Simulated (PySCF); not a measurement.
**C₄H₅F₂N: runs on many settings**

Which settings matter for C₄H₅F₂N (`[H]/N=C\C(=C\F)CF`)?

Programs: PySCF 2.14.0, with density-fitted response routines of our own. Each step states its level of theory. These are calculated values for one molecule, in the gas phase or a continuum, unless marked as measured. Atoms are numbered from 0 throughout.

**1. Starting geometry**

12 atoms, charge 0, multiplicity 1; geometry from: GFN2-xTB.

Bonds of the start (Å): N0–C1 1.25, C1–C2 1.47, C2–C3 1.33, C3–F4 1.34, C2–C5 1.51, C5–F6 1.37, N0–H7 1.02, C1–H8 1.09, C3–H9 1.08, C5–H10 1.10, C5–H11 1.09.

**2. TDDFT and polarisability: wB97X/6-31G**

Job settings and geometry (Å):

```
{"job": {"kind": "uv", "xc": "wB97X", "basis": "6-31G", "nstates": 12, "ntriplets": 2, "tda": false, "scf": {"aux": "def2-universal-jkfit"}}, "charge": 0, "multiplicity": 1}
N     -1.977290    -0.728446     0.800164
C     -0.878613    -1.054483     0.289539
C      0.238811    -0.191525    -0.128283
C      1.326480    -0.757082    -0.648736
F      2.379151    -0.052423    -1.072327
C      0.117170     1.303411     0.008338
F     -0.221935     1.661445     1.291204
H     -2.112104     0.265647     0.975494
H     -0.718550    -2.116089     0.118219
H      1.461730    -1.819714    -0.792223
H     -0.677210     1.687633    -0.645147
H      1.063557     1.800940    -0.222268
```

With the program's defaults for keys left out, this is: TDDFT wB97X/6-31G, vertical, gas phase, core orbitals frozen in the response.

Run with:

```bash
$ OMP_NUM_THREADS=1 python probes_run.py task.json out
```

One launch serves the whole session: the jobs run in the order shown.

The program printed:

```text
final grid: 105896 points
cycle   1  E = -409.4429267871  dE =  1.346e+00  |g| = 8.004e-01  |ddm| = 3.364e+00
cycle   2  E = -409.4267228362  dE =  1.620e-02  |g| = 9.610e-01  |ddm| = 2.003e+00
cycle   3  E = -409.5964048784  dE = -1.697e-01  |g| = 5.474e-02  |ddm| = 1.041e+00
cycle   4  E = -409.5971417446  dE = -7.369e-04  |g| = 4.403e-02  |ddm| = 1.085e-01
cycle   5  E = -409.5976235842  dE = -4.818e-04  |g| = 7.384e-03  |ddm| = 6.050e-02
cycle   6  E = -409.5976504750  dE = -2.689e-05  |g| = 3.515e-03  |ddm| = 1.825e-02
cycle   7  E = -409.5976559083  dE = -5.433e-06  |g| = 7.860e-04  |ddm| = 1.065e-02
cycle   8  E = -409.5976562305  dE = -3.222e-07  |g| = 5.426e-04  |ddm| = 2.052e-03
cycle   9  E = -409.5976563161  dE = -8.563e-08  |g| = 6.298e-05  |ddm| = 1.200e-03
cycle  10  E = -409.5976563178  dE = -1.678e-09  |g| = 3.275e-05  |ddm| = 1.672e-04
cycle  11  E = -409.5976563181  dE = -3.090e-10  |g| = 1.050e-05  |ddm| = 8.000e-05
converged SCF energy = -409.5976563181

Static polarisability (au): isotropic 45.740, principal 23.548 42.986 70.684

Singlet excitations
state   eV       nm        f      main configurations
  1   4.7121    263.1   0.00546   H->L 0.87, H->L+1 0.10
  2   6.7766    183.0   0.53497   H-1->L 0.95
  3   7.6891    161.2   0.00553   H->L+1 0.48, H-3->L 0.25, H-2->L 0.12
  4   7.9595    155.8   0.00406   H-3->L 0.46, H->L+1 0.31, H-5->L 0.10
  5   8.4768    146.3   0.01438   H-2->L 0.78, H-3->L 0.15
  6   8.6307    143.7   0.03891   H-1->L+1 0.92
  7   9.1293    135.8   0.01569   H-5->L 0.42, H->L+2 0.20
  8   9.1991    134.8   0.01296   H-4->L 0.48, H-1->L+3 0.11, H-1->L+2 0.11
  9   9.2249    134.4   0.00951   H-4->L 0.28, H-1->L+2 0.24, H-1->L+3 0.22
 10   9.3557    132.5   0.02931   H->L+2 0.37, H-5->L 0.25
 11   9.7996    126.5   0.00230   H-6->L 0.39, H-3->L+1 0.10, H-2->L+1 0.09
 12   9.9329    124.8   0.00156   H-1->L+3 0.43, H-1->L+2 0.37

Triplet excitations (Tamm-Dancoff, eV): 3.7521 3.8642
```

Wall time 12 s (1 thread of Intel Xeon Platinum 8488C, shared host).

Frontier orbitals and where they lie:

| orbital | eV | atoms |
| --- | --- | --- |
| HOMO−3 | -12.48 | F6 52 %, C5 13 %, C2 13 % |
| HOMO−2 | -12.36 | F6 41 %, N0 13 %, C1 12 % |
| HOMO−1 | -10.05 | C2 28 %, C3 27 %, N0 24 % |
| HOMO | -9.74 | N0 74 %, C2 9 %, H8 6 % |
| LUMO | 0.92 | C3 37 %, N0 24 %, C1 17 % |
| LUMO+1 | 3.64 | C1 28 %, C5 18 %, N0 18 % |
| LUMO+2 | 5.01 | C3 19 %, C5 13 %, H7 13 % |

With each of the 12 states as a Gaussian band of 0.4 eV half-width at 1/e, the curve within the window shown has maxima at 263 nm (ε 220), 183 nm (ε 22,000), 135 nm (ε 2,800) L/(mol cm). Beyond the last state computed it falls off for lack of states. The curve at chosen wavelengths:

nm, ε (L/mol/cm) and a bar:
```
      121         76 
      128       1095 ##
      135       2781 ####
      143       2403 ####
      150       1221 ##
      157        461 #
      164        764 #
      171       5612 ########
      179      19047 #############################
      186      19897 ##############################
      193       9725 ###############
      200       2600 ####
      207        431 #
      215         35 
      222          5 
      229         11 
      236         36 
      243         87 
      251        161 
      258        210 
      265        219 
      272        190 
      279        140 
      287         84 
      294         47 
      301         24
```

Leading natural transition orbitals of singlet state 2: the hole lies on C2, C3 about 27 % each; N0 18 %; F4 14 %; the particle on C3 27 %; N0 22 %; C1, C2 about 16 % each.

Leading natural transition orbitals of singlet state 1: the hole lies on N0 65 %; H7 11 %; C2 8 %; the particle on N0 32 %; C1 29 %; C3 17 %.

Ground-state properties from the same run:

| property | computed |
| --- | --- |
| dipole moment (D) | 2.67 |
| polarisability (Å³) | 6.78 |
| HOMO–LUMO gap (eV) | 10.66 |
| −ε(HOMO) (eV) | 9.74 |

The fields below are evaluated on a grid from the run's orbitals.

Frontier orbitals at wB97X/6-31G, with the share of their density that lies nearest to each atom:

| orbital | energy (eV) | lies on |
| --- | --- | --- |
| HOMO | -9.74 | N0 67 %; H7 9 %; C2 7 % |
| LUMO | 0.92 | C3 29 %; N0 21 %; C1, C2 about 16 % each |

ELF in a plane through or near 10 of the atoms.

Ten even steps from ' ' (0.00) to '@' (1.00):
```
                                                        
                                                        
                                                        
                              ..::                      
                            ++@@@@%%++                  
                    ......--%%@@@@@@##                  
                  ..::::==--%%@@@@##..  ....            
                  ....--::**--%%##    ++**++::..        
          ..++++..    ::**##@@##..  ::%%%%##**==        
          ==@@@@@@--    ++##++==++----##****%%++..      
          ::%%@@@@**----##**++--%%..::++**##**==        
          ::**%%++**##++**@@**++##..==**::....          
        --**%%@@::++%%..::++--  ::%%@@@@%%--            
        ==##@@@@@@**==**%%@@**..  @@@@@@@@%%..          
        ..==%%%%##..  %%@@@@@@++  --%%@@%%++            
            ::--..    ##@@@@@@**    ..==::              
                      ::####++..                        
                                                        
                                                        
                                                        
```
The map spans 10.4 Å across and 9.6 Å up, centred on the molecule. Atoms in the plane (x, y in Å): N0 (-2.0, -1.1), C1 (-0.7, -1.2), C2 (0.3, -0.1), C3 (1.6, -0.5), F4 (2.6, 0.4), C5 (-0.1, 1.3), H7 (-2.3, -0.1), H8 (-0.3, -2.2), H9 (1.9, -1.5), H11 (0.7, 2.0).

log10 of the density (e/Å³) in the same plane.

Values, 10 rows by 14 columns:
```
-4.0 -4.0 -4.0 -4.0 -4.0 -4.0 -4.0 -4.0 -4.0 -4.0 -4.0 -4.0 -4.0 -4.0
-4.0 -4.0 -4.0 -4.0 -4.0 -4.0 -3.4 -3.1 -3.1 -3.6 -4.0 -4.0 -4.0 -4.0
-4.0 -4.0 -4.0 -4.0 -2.9 -1.8 -1.5 -1.2 -1.1 -2.0 -3.4 -4.0 -4.0 -4.0
-4.0 -4.0 -4.0 -3.2 -1.7 -0.7  0.0  0.3  0.0 -1.3 -1.5 -2.0 -3.7 -4.0
-4.0 -4.0 -2.6 -1.6 -1.2 -1.1 -0.1  0.2 -0.5 -0.5  0.9 -0.2 -1.9 -4.0
-4.0 -3.8 -1.9 -0.4  0.3 -0.4  0.0  1.1  0.3  1.2  0.1 -0.6 -2.1 -4.0
-4.0 -3.7 -1.6 -0.3  0.8  0.4  0.8 -0.4 -0.6  0.2 -0.6 -2.0 -3.4 -4.0
-4.0 -4.0 -2.4 -1.4 -1.0 -1.0  0.1 -0.6 -1.6 -1.2 -1.6 -2.6 -3.9 -4.0
-4.0 -4.0 -4.0 -3.4 -3.0 -2.5 -1.8 -2.0 -2.7 -3.1 -3.4 -4.0 -4.0 -4.0
-4.0 -4.0 -4.0 -4.0 -4.0 -4.0 -3.8 -3.9 -4.0 -4.0 -4.0 -4.0 -4.0 -4.0
```
The map spans 10.4 Å across and 9.6 Å up, centred on the molecule. Atoms in the plane (x, y in Å): N0 (-2.0, -1.1), C1 (-0.7, -1.2), C2 (0.3, -0.1), C3 (1.6, -0.5), F4 (2.6, 0.4), C5 (-0.1, 1.3), H7 (-2.3, -0.1), H8 (-0.3, -2.2), H9 (1.9, -1.5), H11 (0.7, 2.0).

On the surface of density 0.002 e/bohr³ the electrostatic potential runs from -2.17 V near N0 to 1.71 V near H9.

**3. Excited states and response: PW91/cc-pVDZ in dimethylsulfoxide**

Settings changed since step 2:

```diff
@@ -1,2 +1,2 @@
-{"job": {"kind": "uv", "xc": "wB97X", "basis": "6-31G", "nstates": 12, "ntriplets": 2, "tda": false, "scf": {"aux": "def2-universal-jkfit"}}, "charge": 0, "multiplicity": 1}
+{"job": {"kind": "uv", "xc": "PW91", "basis": "cc-pVDZ", "solvent": "dimethylsulfoxide", "nstates": 6, "ntriplets": 5, "tda": true}, "charge": 0, "multiplicity": 1}
 N     -1.977290    -0.728446     0.800164
```

With the program's defaults for keys left out, this is: TDA PW91/cc-pVDZ, vertical, IEF-PCM dimethylsulfoxide (non-equilibrium linear response), core orbitals frozen in the response.

The program printed:

```text
coarse grid: 10680 points
cycle   1  E = -409.5921633456  dE =  8.775e-01  |g| = 7.216e-01  |ddm| = 6.858e+00
cycle   2  E = -409.3263856968  dE =  2.658e-01  |g| = 1.334e+00  |ddm| = 2.910e+00
cycle   3  E = -409.6730826799  dE = -3.467e-01  |g| = 2.520e-01  |ddm| = 2.025e+00
cycle   4  E = -409.6890342002  dE = -1.595e-02  |g| = 8.206e-02  |ddm| = 4.767e-01
cycle   5  E = -409.6902490458  dE = -1.215e-03  |g| = 3.079e-02  |ddm| = 1.385e-01
cycle   6  E = -409.6904470570  dE = -1.980e-04  |g| = 4.713e-03  |ddm| = 4.998e-02
cycle   7  E = -409.6904511177  dE = -4.061e-06  |g| = 2.078e-03  |ddm| = 9.400e-03
final grid: 105896 points
cycle   8  E = -409.7032860522  dE = -4.060e-05  |g| = 1.142e-02  |ddm| = 7.635e-02
cycle   9  E = -409.7032314744  dE =  5.458e-05  |g| = 2.062e-02  |ddm| = 4.675e-02
cycle  10  E = -409.7033137441  dE = -8.227e-05  |g| = 2.369e-03  |ddm| = 2.857e-02
cycle  11  E = -409.7033148446  dE = -1.101e-06  |g| = 3.956e-04  |ddm| = 4.398e-03
cycle  12  E = -409.7033148568  dE = -1.224e-08  |g| = 3.061e-04  |ddm| = 9.988e-04
cycle  13  E = -409.7033148812  dE = -2.439e-08  |g| = 3.518e-05  |ddm| = 4.777e-04
cycle  14  E = -409.7033148814  dE = -1.977e-10  |g| = 1.737e-05  |ddm| = 6.549e-05
converged SCF energy = -409.7033148814

Static polarisability (au): isotropic 66.243, principal 34.177 63.473 101.078

Singlet excitations
state   eV       nm        f      main configurations
  1   4.2122    294.3   0.00173   H->L 0.98
  2   5.8174    213.1   0.07267   H-2->L 0.73, H-1->L 0.19
  3   5.9743    207.5   0.00123   H-3->L 0.95
  4   6.3063    196.6   0.06561   H->L+1 0.88
  5   6.3763    194.4   0.41319   H-1->L 0.50, H-2->L 0.21
  6   6.8751    180.3   0.09212   H-1->L+1 0.55, H-4->L 0.31

Triplet excitations (Tamm-Dancoff, eV): 3.6142 3.6860 5.5266 5.8241 5.9128
```

It took 9.2 s on 1 thread of Intel Xeon Platinum 8488C, shared host; peak memory 0.56 GiB.

Key values: HOMO -5.87 eV, LUMO -1.94 eV; lowest singlet 4.21 eV.

(Continued in part 2 of 2.)
